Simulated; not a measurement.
# C: one candidate of a structure search, part 2 of 3

Where does this trial cell of C go when cell and atoms are let free?

DFT PBE, scalar-relativistic, plane waves, PAW. The steps go on from the part before.

## 4. A loose first relaxation

input.yaml

```yaml
crystal:
  lattice:
    - [1.9968944, 0.0, 0.0]
    - [0.0, 1.9968944, 0.0]
    - [0.0, 0.0, 1.5216893]
  atoms:
    - { symbol: C, position: [0.5, 0.5, 0.5] }
basis:
  ecutwfc: 420
kpoints:
  mp_grid: { grid: [8, 8, 10] }
hamiltonian:
  xc: pbe
scf:
  occupations: { method: gaussian, width: 0.1 }
  lower_state_search: "off"
output:
  forces: true
  stress: true
  eigenvalues: true
relax:
  adjacent_minimum: "off"
  f_tol: 0.04
  max_steps: 70
  cell: { stress_tol: 0.4 }
```

Started as:

```console
$ dft run input.yaml --threads 1 --pin off --max-ram 2560MiB --backend cpu --events-out ev --progress --plain --runs-dir out
```

The log of the run:

```text
Warning: RAYON_NUM_THREADS=1 ignored (pool sized by the plan → 1); use --threads N
Engine: dft, x86_64-unknown-linux-gnu
Pseudopotentials: kind: paw
Pseudopotential: C, paw, valence charge 4, recommended cutoff 420 eV (normal), C.paw
Functional definition: PBE
  parameter kappa = 0.804
  parameter beta = 0.06672455060314922
  exchange = pbe_x(kappa = kappa, mu = beta*pi^2/3)
  correlation = pbe_c(beta = beta)
Crystal: 1 atoms, lattice volume = 6.068 Å³
Basis set: ecut = 420 eV, 121 PW (Γ), exchange–correlation on 30×30×24 points (8 copies of the dense FFT grid, shifted against one another)
Bands: 6, of which v1, the nominal top of the filled ones, is band 2 counted from 1 (1 counted from 0)
Symmetry: 16 space group operations
Space group: P4/mmm (ITA 123), of the structure as read, at distance tolerance 1.8e-5 Å
k-points: 90 of 640
Non-local potential: C, projectors of the file, l = 0: 2, l = 1: 2, l = 2: 1
PAW form: soft (Blöchl's): semilocal exchange-correlation on the pseudo side does not see the compensation charge
PAW one-centre angular grid: C, 110 points (default); XC on 64 Gauss nodes
Initial density: superposition of atomic densities (neutral atoms: chi_scale 0, normalization atom), corrected by the library's trained network
Initial wavefunctions: pseudopotential atomic-orbital guess
Functional: x = pbe(κ = 0.804, μ = 0.2195149727645171), c = pbe(β = 0.06672455060314922)
SCF iter   1: F=—  HF=-248.119479 eV  |F-HF|=—  |Δ(HF+E_count)|=         —  Δρ=1.51e-2  dr2=7.34e-3  ethr=1.77e-3  ⟨swp⟩=4.9  Hψ=4265  notcnv=0
preconditioner: auto → none  [metal: Δε(μ)=0.079 eV  Ē_g=24.742 eV  σ=0.100 eV  W_gap=0.41  n_scr=0 (ndim 8)  ℏωp=30.1 eV  f_vac=0.000  D(μ)=0.54/eV (n_scr^D=4)]
SCF iter   2: F=—  HF=-248.117722 eV  |F-HF|=—  |Δ(HF+E_count)|=   1.76e-3  Δρ=6.07e-3  dr2=9.97e-4  ethr=1.84e-4  ⟨swp⟩=1.0  Hψ=1260  notcnv=0
SCF iter   3: F=—  HF=-248.117659 eV  |F-HF|=—  |Δ(HF+E_count)|=   6.33e-5  Δρ=8.58e-4  dr2=1.26e-5  ethr=2.49e-5  ⟨swp⟩=1.8  Hψ=646  notcnv=0
SCF iter   4: F=—  HF=-248.117665 eV  |F-HF|=—  |Δ(HF+E_count)|=   6.15e-6  Δρ=7.11e-5  dr2=1.54e-7  ethr=3.16e-7  ⟨swp⟩=1.7  Hψ=612  notcnv=0
iter 5 did not close the SCF: its close was put off for the readings that it lacked (scf_convergence_deferred on its scf_iter line)
SCF iter   5: F=-248.117665 eV  HF=-248.117665 eV  |F-HF|=1.20e-10  |Δ(HF+E_count)|=   6.06e-8  Δρ=4.94e-6  dr2=7.22e-10  ethr=3.85e-9  ⟨swp⟩=1.4  Hψ=574  notcnv=0
SCF iter   6: F=-248.117665 eV  HF=-248.117665 eV  |F-HF|=1.62e-12  |Δ(HF+E_count)|=  3.56e-11  Δρ=2.70e-7  dr2=9.93e-13  ethr=1.80e-11  ⟨swp⟩=1.6  Hψ=1693  notcnv=0
SCF 1 converged in 6 iterations: F = -248.117665 eV  dr2 = 9.93e-13
relax step   1: F+E_penalty+E_count = -248.11766478 eV  Δ(F+E_penalty+E_count) = +0.000e0 eV  max|allowed force component| = 0.000e0 eV/Å  Δτ_max = 0.0000 Å  P = +0.059 GPa  Ω = 6.068 Å³  (6 SCF iters, dr2 threshold 1.00e-7 eV, accepted)
Crystal: 1 atoms, lattice volume = 6.025 Å³
Initial density: handed on by an earlier stage of this run
Initial wavefunctions: those handed on with the density
iter 1 solved again at ethr=5.72e-6 eV; its pass at ethr=3.10e-3 eV (dr2=2.29e-4 eV) is discarded
SCF iter   1: F=—  HF=-248.123267 eV  |F-HF|=—  |Δ(HF+E_count)|=         —  Δρ=3.03e-3  dr2=2.53e-4  ethr=5.72e-6  ⟨swp⟩=1.8  Hψ=5281  notcnv=0
preconditioner: auto → none  [metal: Δε(μ)=0.075 eV  Ē_g=24.816 eV  σ=0.100 eV  W_gap=0.36  n_scr=0 (ndim 8)  ℏωp=30.3 eV  f_vac=0.000  D(μ)=0.63/eV (n_scr^D=6)]
SCF iter   2: F=—  HF=-248.123207 eV  |F-HF|=—  |Δ(HF+E_count)|=   6.04e-5  Δρ=1.30e-3  dr2=4.48e-5  ethr=5.72e-6  ⟨swp⟩=1.0  Hψ=540  notcnv=0
SCF iter   3: F=—  HF=-248.123198 eV  |F-HF|=—  |Δ(HF+E_count)|=   9.40e-6  Δρ=7.01e-5  dr2=1.38e-7  ethr=1.12e-6  ⟨swp⟩=1.0  Hψ=542  notcnv=0
SCF iter   4: F=-248.123198 eV  HF=-248.123198 eV  |F-HF|=1.75e-9  |Δ(HF+E_count)|=   8.13e-8  Δρ=8.44e-6  dr2=1.78e-9  ethr=2.50e-9  ⟨swp⟩=4.7  Hψ=2500  notcnv=0
SCF 2 converged in 4 iterations: F = -248.123198 eV  dr2 = 1.78e-9
relax step   2: F+E_penalty+E_count = -248.12319760 eV  Δ(F+E_penalty+E_count) = -5.533e-3 eV  max|allowed force component| = 0.000e0 eV/Å  Δτ_max = 0.0000 Å  P = -1.224 GPa  Ω = 6.025 Å³  energy of the carried Pulay correction = +1.871e-4 eV  (4 SCF iters, dr2 threshold 1.00e-7 eV, accepted)
Crystal: 1 atoms, lattice volume = 5.884 Å³
Basis set: ecut = 420 eV, 113 PW (Γ), exchange–correlation on 30×30×24 points (8 copies of the dense FFT grid, shifted against one another)
iter 1 solved again at ethr=5.47e-5 eV; its pass at ethr=3.10e-3 eV (dr2=2.19e-3 eV) is discarded
SCF iter   1: F=—  HF=-248.162458 eV  |F-HF|=—  |Δ(HF+E_count)|=         —  Δρ=8.67e-3  dr2=2.16e-3  ethr=5.47e-5  ⟨swp⟩=1.0  Hψ=5470  notcnv=0
preconditioner: auto → none  [insulator: Δε(μ)=0.192 eV  Ē_g=25.031 eV  σ=0.100 eV  W_gap=0.62  n_scr=0 (ndim 8)  ℏωp=30.6 eV  f_vac=0.000  D(μ)=0.17/eV (n_scr^D=0)  ε∞_Penn≈2.5]
SCF iter   2: F=—  HF=-248.161948 eV  |F-HF|=—  |Δ(HF+E_count)|=   5.11e-4  Δρ=3.77e-3  dr2=3.96e-4  ethr=5.39e-5  ⟨swp⟩=1.0  Hψ=540  notcnv=0
SCF iter   3: F=—  HF=-248.161873 eV  |F-HF|=—  |Δ(HF+E_count)|=   7.47e-5  Δρ=1.90e-4  dr2=9.64e-7  ethr=9.91e-6  ⟨swp⟩=1.4  Hψ=599  notcnv=0
SCF iter   4: F=—  HF=-248.161877 eV  |F-HF|=—  |Δ(HF+E_count)|=   3.79e-6  Δρ=2.36e-5  dr2=1.25e-8  ethr=2.50e-9  ⟨swp⟩=5.2  Hψ=2857  notcnv=0
SCF iter   5: F=-248.161877 eV  HF=-248.161877 eV  |F-HF|=4.68e-11  |Δ(HF+E_count)|=   1.65e-8  Δρ=9.16e-7  dr2=1.62e-11  ethr=3.12e-10  ⟨swp⟩=1.4  Hψ=1533  notcnv=0
SCF 3 converged in 5 iterations: F = -248.161877 eV  dr2 = 1.62e-11
relax step   3: F+E_penalty+E_count = -248.16187687 eV  Δ(F+E_penalty+E_count) = -3.868e-2 eV  max|allowed force component| = 0.000e0 eV/Å  Δτ_max = 0.0000 Å  P = -5.654 GPa  Ω = 5.884 Å³  energy of the carried Pulay correction = +8.059e-4 eV  (5 SCF iters, dr2 threshold 1.00e-7 eV, accepted)
Crystal: 1 atoms, lattice volume = 5.544 Å³
Basis set: ecut = 420 eV, 105 PW (Γ), exchange–correlation on 30×30×24 points (8 copies of the dense FFT grid, shifted against one another)
iter 1 solved again at ethr=2.02e-4 eV; its pass at ethr=3.10e-3 eV (dr2=8.10e-3 eV) is discarded
SCF iter   1: F=—  HF=-248.172419 eV  |F-HF|=—  |Δ(HF+E_count)|=         —  Δρ=1.81e-2  dr2=8.09e-3  ethr=2.02e-4  ⟨swp⟩=1.0  Hψ=5686  notcnv=0
preconditioner: auto → none  [insulator: Δε(μ)=0.181 eV  Ē_g=25.778 eV  σ=0.100 eV  W_gap=0.61  n_scr=0 (ndim 8)  ℏωp=31.5 eV  f_vac=0.000  D(μ)=0.28/eV (n_scr^D=0)  ε∞_Penn≈2.5]
SCF iter   2: F=—  HF=-248.171091 eV  |F-HF|=—  |Δ(HF+E_count)|=   1.33e-3  Δρ=7.90e-3  dr2=1.51e-3  ethr=2.02e-4  ⟨swp⟩=1.0  Hψ=540  notcnv=0
SCF iter   3: F=—  HF=-248.170983 eV  |F-HF|=—  |Δ(HF+E_count)|=   1.09e-4  Δρ=4.25e-4  dr2=4.14e-6  ethr=3.77e-5  ⟨swp⟩=1.5  Hψ=621  notcnv=0
SCF iter   4: F=—  HF=-248.170991 eV  |F-HF|=—  |Δ(HF+E_count)|=   8.17e-6  Δρ=1.09e-5  dr2=2.26e-9  ethr=2.50e-9  ⟨swp⟩=5.8  Hψ=2997  notcnv=0
SCF iter   5: F=-248.170991 eV  HF=-248.170991 eV  |F-HF|=8.58e-12  |Δ(HF+E_count)|=  8.05e-10  Δρ=1.30e-6  dr2=4.80e-11  ethr=5.66e-11  ⟨swp⟩=1.1  Hψ=1533  notcnv=0
SCF 4 converged in 5 iterations: F = -248.170991 eV  dr2 = 4.80e-11
relax step   4: F+E_penalty+E_count = -248.17099073 eV  Δ(F+E_penalty+E_count) = -9.114e-3 eV  max|allowed force component| = 0.000e0 eV/Å  Δτ_max = 0.0000 Å  P = +4.135 GPa  Ω = 5.544 Å³  energy of the carried Pulay correction = +2.378e-3 eV  (5 SCF iters, dr2 threshold 1.00e-7 eV, accepted)
Crystal: 1 atoms, lattice volume = 5.698 Å³
iter 1 solved again at ethr=1.91e-5 eV; its pass at ethr=3.10e-3 eV (dr2=7.64e-4 eV) is discarded
SCF iter   1: F=—  HF=-248.191231 eV  |F-HF|=—  |Δ(HF+E_count)|=         —  Δρ=5.55e-3  dr2=7.75e-4  ethr=1.91e-5  ⟨swp⟩=1.1  Hψ=5446  notcnv=0
preconditioner: auto → none  [metal: Δε(μ)=0.081 eV  Ē_g=25.440 eV  σ=0.100 eV  W_gap=0.41  n_scr=0 (ndim 8)  ℏωp=31.1 eV  f_vac=0.000  D(μ)=0.12/eV (n_scr^D=0)]
SCF iter   2: F=—  HF=-248.191196 eV  |F-HF|=—  |Δ(HF+E_count)|=   3.59e-5  Δρ=2.55e-3  dr2=1.60e-4  ethr=1.91e-5  ⟨swp⟩=1.0  Hψ=540  notcnv=0
SCF iter   3: F=—  HF=-248.191210 eV  |F-HF|=—  |Δ(HF+E_count)|=   1.43e-5  Δρ=1.24e-4  dr2=3.40e-7  ethr=4.01e-6  ⟨swp⟩=1.8  Hψ=670  notcnv=0
SCF iter   4: F=—  HF=-248.191216 eV  |F-HF|=—  |Δ(HF+E_count)|=   5.96e-6  Δρ=5.08e-6  dr2=6.64e-10  ethr=2.50e-9  ⟨swp⟩=5.1  Hψ=2836  notcnv=0
SCF iter   5: F=-248.191216 eV  HF=-248.191216 eV  |F-HF|=1.08e-11  |Δ(HF+E_count)|=   1.29e-9  Δρ=5.08e-7  dr2=3.68e-12  ethr=1.66e-11  ⟨swp⟩=1.0  Hψ=1535  notcnv=0
SCF 5 converged in 5 iterations: F = -248.191216 eV  dr2 = 3.68e-12
relax step   5: F+E_penalty+E_count = -248.19121580 eV  Δ(F+E_penalty+E_count) = -2.023e-2 eV  max|allowed force component| = 0.000e0 eV/Å  Δτ_max = 0.0000 Å  P = -1.038 GPa  Ω = 5.698 Å³  energy of the carried Pulay correction = +1.653e-3 eV  (5 SCF iters, dr2 threshold 1.00e-7 eV, accepted)
Crystal: 1 atoms, lattice volume = 5.663 Å³
iter 1 solved again at ethr=1.65e-6 eV; its pass at ethr=3.10e-3 eV (dr2=6.59e-5 eV) is discarded
SCF iter   1: F=—  HF=-248.191116 eV  |F-HF|=—  |Δ(HF+E_count)|=         —  Δρ=1.90e-3  dr2=7.68e-5  ethr=1.65e-6  ⟨swp⟩=2.1  Hψ=5299  notcnv=0
preconditioner: auto → none  [metal: Δε(μ)=0.051 eV  Ē_g=25.505 eV  σ=0.100 eV  W_gap=0.27  n_scr=0 (ndim 8)  ℏωp=31.2 eV  f_vac=0.000  D(μ)=0.13/eV (n_scr^D=0)]
SCF iter   2: F=—  HF=-248.191114 eV  |F-HF|=—  |Δ(HF+E_count)|=   2.62e-6  Δρ=8.74e-4  dr2=1.55e-5  ethr=1.65e-6  ⟨swp⟩=1.0  Hψ=540  notcnv=0
SCF iter   3: F=-248.191114 eV  HF=-248.191114 eV  |F-HF|=3.06e-8  |Δ(HF+E_count)|=   1.34e-7  Δρ=3.98e-5  dr2=3.16e-8  ethr=2.50e-9  ⟨swp⟩=3.8  Hψ=2893  notcnv=0
SCF 6 converged in 3 iterations: F = -248.191114 eV  dr2 = 3.16e-8
relax step   6: F+E_penalty+E_count = -248.19111403 eV  Δ(F+E_penalty+E_count) = +1.018e-4 eV  max|allowed force component| = 0.000e0 eV/Å  Δτ_max = 0.0000 Å  P = -0.638 GPa  Ω = 5.663 Å³  energy of the carried Pulay correction = +1.816e-3 eV  (3 SCF iters, dr2 threshold 1.00e-7 eV, rejected (line search))
Crystal: 1 atoms, lattice volume = 5.672 Å³
iter 1 solved again at ethr=6.75e-7 eV; its pass at ethr=3.10e-3 eV (dr2=2.70e-5 eV) is discarded
SCF iter   1: F=—  HF=-248.191957 eV  |F-HF|=—  |Δ(HF+E_count)|=         —  Δρ=1.21e-3  dr2=3.24e-5  ethr=6.75e-7  ⟨swp⟩=2.1  Hψ=5211  notcnv=0
preconditioner: auto → none  [metal: Δε(μ)=0.057 eV  Ē_g=25.499 eV  σ=0.100 eV  W_gap=0.30  n_scr=0 (ndim 8)  ℏωp=31.2 eV  f_vac=0.000  D(μ)=0.12/eV (n_scr^D=0)]
SCF iter   2: F=—  HF=-248.191955 eV  |F-HF|=—  |Δ(HF+E_count)|=   2.16e-6  Δρ=5.32e-4  dr2=5.78e-6  ethr=6.75e-7  ⟨swp⟩=1.0  Hψ=540  notcnv=0
SCF iter   3: F=—  HF=-248.191954 eV  |F-HF|=—  |Δ(HF+E_count)|=   7.54e-7  Δρ=3.02e-5  dr2=1.43e-8  ethr=1.44e-7  ⟨swp⟩=1.1  Hψ=548  notcnv=0
SCF iter   4: F=—  HF=-248.191953 eV  |F-HF|=—  |Δ(HF+E_count)|=   4.44e-7  Δρ=1.91e-6  dr2=6.60e-11  ethr=1.60e-11  ⟨swp⟩=4.1  Hψ=1382  notcnv=0
SCF iter   5: F=-248.191953 eV  HF=-248.191953 eV  |F-HF|=1.08e-12  |Δ(HF+E_count)|=  9.62e-11  Δρ=2.13e-7  dr2=1.09e-12  ethr=1.65e-12  ⟨swp⟩=1.4  Hψ=1532  notcnv=0
SCF 7 converged in 5 iterations: F = -248.191953 eV  dr2 = 1.09e-12
relax step   7: F+E_penalty+E_count = -248.19195340 eV  Δ(F+E_penalty+E_count) = -7.376e-4 eV  max|allowed force component| = 0.000e0 eV/Å  Δτ_max = 0.0000 Å  P = -0.183 GPa  Ω = 5.672 Å³  energy of the carried Pulay correction = +1.782e-3 eV  (5 SCF iters, accepted)
Crystal: 1 atoms, lattice volume = 5.667 Å³
iter 1 solved again at ethr=9.13e-9 eV; its pass at ethr=3.10e-3 eV (dr2=3.65e-7 eV) is discarded
SCF iter   1: F=—  HF=-248.191975 eV  |F-HF|=—  |Δ(HF+E_count)|=         —  Δρ=1.01e-4  dr2=3.62e-7  ethr=9.13e-9  ⟨swp⟩=2.3  Hψ=4986  notcnv=0
preconditioner: auto → none  [metal: Δε(μ)=0.052 eV  Ē_g=25.509 eV  σ=0.100 eV  W_gap=0.27  n_scr=0 (ndim 8)  ℏωp=31.2 eV  f_vac=0.000  D(μ)=0.13/eV (n_scr^D=0)]
SCF iter   2: F=-248.191980 eV  HF=-248.191980 eV  |F-HF|=1.08e-9  |Δ(HF+E_count)|=   4.97e-6  Δρ=4.42e-5  dr2=6.52e-8  ethr=2.50e-9  ⟨swp⟩=2.8  Hψ=1649  notcnv=0
SCF 8 converged in 2 iterations: F = -248.191980 eV  dr2 = 6.52e-8
relax step   8: F+E_penalty+E_count = -248.19198020 eV  Δ(F+E_penalty+E_count) = -2.680e-5 eV  max|allowed force component| = 0.000e0 eV/Å  Δτ_max = 0.0000 Å  P = -0.003 GPa  Ω = 5.667 Å³  energy of the carried Pulay correction = +1.803e-3 eV  (2 SCF iters, dr2 threshold 1.00e-7 eV, accepted)
Initial wavefunctions: pseudopotential atomic-orbital guess (no wavefunctions were taken with the density)
iter 1 solved again at ethr=1.27e-7 eV; its pass at ethr=3.10e-3 eV (dr2=5.10e-6 eV) is discarded
SCF iter   1: F=—  HF=-248.191918 eV  |F-HF|=—  |Δ(HF+E_count)|=         —  Δρ=5.70e-4  dr2=2.07e-6  ethr=1.27e-7  ⟨swp⟩=2.0  Hψ=5635  notcnv=0
preconditioner: auto → none  [metal: Δε(μ)=0.051 eV  Ē_g=25.511 eV  σ=0.100 eV  W_gap=0.27  n_scr=0 (ndim 8)  ℏωp=31.2 eV  f_vac=0.000  D(μ)=0.13/eV (n_scr^D=0)]
SCF iter   2: F=—  HF=-248.191927 eV  |F-HF|=—  |Δ(HF+E_count)|=   9.38e-6  Δρ=2.89e-4  dr2=5.23e-7  ethr=5.18e-8  ⟨swp⟩=1.0  Hψ=540  notcnv=0
SCF iter   3: F=—  HF=-248.191929 eV  |F-HF|=—  |Δ(HF+E_count)|=   1.32e-6  Δρ=4.42e-6  dr2=1.84e-10  ethr=1.60e-11  ⟨swp⟩=3.0  Hψ=1895  notcnv=0
SCF iter   4: F=-248.191929 eV  HF=-248.191929 eV  |F-HF|=3.92e-12  |Δ(HF+E_count)|=  3.58e-10  Δρ=4.25e-7  dr2=1.29e-12  ethr=4.61e-12  ⟨swp⟩=1.5  Hψ=1582  notcnv=0
SCF 9 converged in 4 iterations: F = -248.191929 eV  dr2 = 1.29e-12
relax step   9: F+E_penalty+E_count = -248.19192877 eV  Δ(F+E_penalty+E_count) = +5.143e-5 eV  max|allowed force component| = 0.000e0 eV/Å  Δτ_max = 0.0000 Å  P = +0.058 GPa  Ω = 5.667 Å³  stress off target by 9.39e-1 GPa  SCF on the basis re-selected at this cell (its energy is not comparable with the rows above)  (4 SCF iters)
basis re-selected at this cell: Δ(F+E_penalty+E_count) = +5.143e-5 eV, ΔP = +0.061 GPa vs the last step (what re-selecting the basis moved, of the pressure what is left beyond the Pulay correction that the steps carried, after the strain that the cell walked since its last selection, with what the two solves' SCF thresholds leave and, on support functions, any second-order correction that the steps lacked; it is no measure of the basis error at this ecutwfc). This SCF's stress stands 9.39e-1 GPa from its target on what of the cell is left free (relax.cell.stress_tol is 4.00e-1 GPa) and its largest allowed force component is 0.00e0 eV/Å (relax.f_tol is 4.00e-2 eV/Å): not within both, so this SCF does not close the relaxation
Crystal: 1 atoms, lattice volume = 5.666 Å³
iter 1 solved again at ethr=7.00e-9 eV; its pass at ethr=3.10e-3 eV (dr2=2.80e-7 eV) is discarded
SCF iter   1: F=—  HF=-248.191939 eV  |F-HF|=—  |Δ(HF+E_count)|=         —  Δρ=1.25e-4  dr2=3.34e-7  ethr=7.00e-9  ⟨swp⟩=2.1  Hψ=5033  notcnv=0
preconditioner: auto → none  [metal: Δε(μ)=0.050 eV  Ē_g=25.513 eV  σ=0.100 eV  W_gap=0.26  n_scr=0 (ndim 8)  ℏωp=31.2 eV  f_vac=0.000  D(μ)=0.13/eV (n_scr^D=0)]
SCF iter   2: F=-248.191944 eV  HF=-248.191944 eV  |F-HF|=9.08e-9  |Δ(HF+E_count)|=   4.95e-6  Δρ=5.64e-5  dr2=6.29e-8  ethr=2.50e-9  ⟨swp⟩=2.7  Hψ=1611  notcnv=0
SCF 10 converged in 2 iterations: F = -248.191944 eV  dr2 = 6.29e-8
relax step  10: F+E_penalty+E_count = -248.19194388 eV  Δ(F+E_penalty+E_count) = -1.510e-5 eV  max|allowed force component| = 0.000e0 eV/Å  Δτ_max = 0.0000 Å  P = +0.033 GPa  Ω = 5.666 Å³  energy of the carried Pulay correction = +3.294e-6 eV  (2 SCF iters, dr2 threshold 1.00e-7 eV, accepted)
iter 1 solved again at ethr=5.29e-8 eV; its pass at ethr=3.10e-3 eV (dr2=2.12e-6 eV) is discarded
SCF iter   1: F=—  HF=-248.191957 eV  |F-HF|=—  |Δ(HF+E_count)|=         —  Δρ=5.91e-5  dr2=6.76e-8  ethr=5.29e-8  ⟨swp⟩=2.1  Hψ=5671  notcnv=0
SCF iter   2: F=—  HF=-248.191962 eV  |F-HF|=—  |Δ(HF+E_count)|=   4.96e-6  Δρ=2.72e-5  dr2=1.34e-8  ethr=1.69e-9  ⟨swp⟩=1.0  Hψ=541  notcnv=0
SCF iter   3: F=-248.191962 eV  HF=-248.191962 eV  |F-HF|=3.48e-11  |Δ(HF+E_count)|=  6.59e-10  Δρ=1.46e-6  dr2=3.27e-11  ethr=1.60e-11  ⟨swp⟩=2.6  Hψ=1715  notcnv=0
SCF 11 converged in 3 iterations: F = -248.191962 eV  dr2 = 3.27e-11
relax step  11: F+E_penalty+E_count = -248.19196225 eV  Δ(F+E_penalty+E_count) = -1.837e-5 eV  max|allowed force component| = 0.000e0 eV/Å  Δτ_max = 0.0000 Å  P = +0.037 GPa  Ω = 5.666 Å³  stress off target by 9.24e-2 GPa  SCF on the basis re-selected at this cell (its energy is not comparable with the rows above)  (3 SCF iters)
basis re-selected at this cell: Δ(F+E_penalty+E_count) = -1.837e-5 eV, ΔP = +0.004 GPa vs the last step (what re-selecting the basis moved, of the pressure what is left beyond the Pulay correction that the steps carried, after the strain that the cell walked since its last selection, with what the two solves' SCF thresholds leave and, on support functions, any second-order correction that the steps lacked; it is no measure of the basis error at this ecutwfc). This SCF's stress stands 9.24e-2 GPa from its target on what of the cell is left free (relax.cell.stress_tol is 4.00e-1 GPa) and its largest allowed force component is 0.00e0 eV/Å (relax.f_tol is 4.00e-2 eV/Å): within both
SCF converged after 3 iterations
Free energy (F): -248.191962 eV
Harris-Foulkes:  -248.191962 eV  (|F-HF|=3.48e-11)
Internal energy: -248.191332 eV  (E = F + TS)
E sigma→0 (E₀):  -248.191647 eV
Entropy (-TS):   -0.000630 eV (-0.630 meV/atom)
Fermi energy:    14.233360 eV
--- Per-component energies (eV) ---
  E_band       = 21.648686
  E_kinetic    = 87.482133
  E_local      = -41.485029  (includes V_loc(G=0)·N_el)
  E_nonlocal   = 26.833536
  E_hartree    = 6.878835
  E_xc         = -47.757497
  E_vxc        = -59.269844  (∫ρ·V_xc dr)
  E_paw        = -98.438421  (= ΣΔE_a)
  E_vpaw       = -5.669782  (= ΣTr[D̂ρ^β])
  E_aug_tail   = 0.000006  (compensation charges beyond the density's cutoff)
  E_ewald      = -181.704894
  E_smearing   = -0.000630  (= −TS)
  E_closure    = -0.000000  (closes the sum)
  Σ components = -248.191962   (vs F -248.191962, Δ=0.00e0)
--- Forces (eV/Å), atoms counted from 1 ---
  atom   1  C      0.00000000     0.00000000     0.00000000
  max |Σ_I F_I| component: 4.73e-30 eV/Å
--- Stress (GPa, compression-positive) ---
        0.008708       0.000000       0.000000
        0.000000       0.008708       0.000000
        0.000000       0.000000       0.092362
  P = ⅓ Tr σ = 0.0366 GPa (0.366 kbar)
--- Band table (eV; the first three rows and the last of 90) ---
  k-point 0: bands = ["-7.8270", "20.2106", "20.2106", "30.0732", "35.8798", "37.1099"]
  k-point 1: bands = ["-7.3591", "20.6218", "20.6218", "26.5704", "36.4453", "38.7761"]
  k-point 2: bands = ["-5.9624", "20.5465", "21.7892", "21.7892", "38.1287", "40.3147"]
  k-point 89: bands = ["10.1507", "15.0053", "15.0053", "22.8242", "31.1962", "31.1962"]
--- Relaxed structure (9 steps of the walk, 8 accepted, 2 SCFs on fresh bases) ---
  F+E_penalty+E_count = -248.19196225 eV   max|allowed force component| = 0.000e0 eV/Å   (the final SCF, on the basis selected at the relaxed cell)
  cell:  # Å, volume = 5.6662 Å³
    - [1.881888494841535, -1.3178425943686093e-33, 0.0]
    - [-1.3178425943686093e-33, 1.881888494841535, 0.0]
    - [0.0, 0.0, 1.5999422655739175]
  atoms:
    - { symbol: C, position: [0.49999999999999994, 0.49999999999999994, 0.49999999999999994] }
```

It took 13 s on 1 thread of Intel Xeon at 2.50GHz (Skylake/Cascade Lake), shared host; peak memory 0.28 GiB.

Relaxation path:

```csv
step,energy from step 1 (eV/cell),largest force component (eV/Å),pressure (GPa),volume (Å³)
1,0.0000,0.0000,0.06,6.07
2,-0.0055,0.0000,-1.22,6.03
3,-0.0442,0.0000,-5.65,5.88
4,-0.0533,0.0000,4.14,5.54
5,-0.0736,0.0000,-1.04,5.70
6,-0.0734,0.0000,-0.64,5.66
7,-0.0743,0.0000,-0.18,5.67
8,-0.0743,0.0000,0.00,5.67
9,-0.0743,0.0000,0.06,5.67
10,-0.0743,0.0000,0.03,5.67
11,-0.0743,0.0000,0.04,5.67
```

Step 1 is the start. Steps 9, 11 each repeat the geometry before them on a plane-wave basis chosen anew, so the energy can jump there without any move. Step 6 was tried and not accepted.

|  | before | after | change |
| --- | --- | --- | --- |
| a (Å) | 1.997 | 1.882 | -5.8 % |
| b (Å) | 1.997 | 1.882 | -5.8 % |
| c (Å) | 1.522 | 1.600 | +5.1 % |
| volume (Å³/atom) | 6.07 | 5.67 | -6.6 % |
| shortest distance (Å) | 1.522 | 1.600 | +5.1 % |
| space group (0.01 Å) | P4/mmm | P4/mmm | same |

The run keeps the 16 symmetry operations of the start, so it could not have lowered the symmetry.

[end of part 2 of 3]
